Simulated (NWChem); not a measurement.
Total energies of pyrazole (C₃H₄N₂)

```xyz
9

C     -0.0633    -1.1977     0.0000
C     -1.1265    -0.2672     0.0000
N     -0.6845     0.9825     0.0000
N      0.6388     0.8695     0.0000
C      1.0725    -0.4120     0.0000
H     -0.1154    -2.2836     0.0000
H     -2.1984    -0.4630     0.0000
H      1.2066     1.7069     0.0000
H      2.1312    -0.6629     0.0000
```
Charge 0, spin multiplicity 1.

All runs are NWChem calculations. Structure: optimised with PBE0/def2-SVP, a minimum by its harmonic frequencies.

Basis set: STO-3G (29 functions).

| method | total energy (Ha) |
|---|---|
| RHF | -221.97190 |
| MP2 | -222.26011 |
| B2PLYP | -222.96608 |
| PBE | -223.05915 |
| B3LYP | -223.31201 |
| LDA (SVWN5) | -221.37622 |
| CCSD(T) | -222.31746 |

Total energies of different functionals aren't comparable as a measure of quality: only differences taken within one method are. 

The correlated methods keep 5 core orbitals frozen. B3LYP has NWChem's definition, with VWN1-RPA local correlation. Coupled-cluster values serve here as a point of comparison, not as the truth.
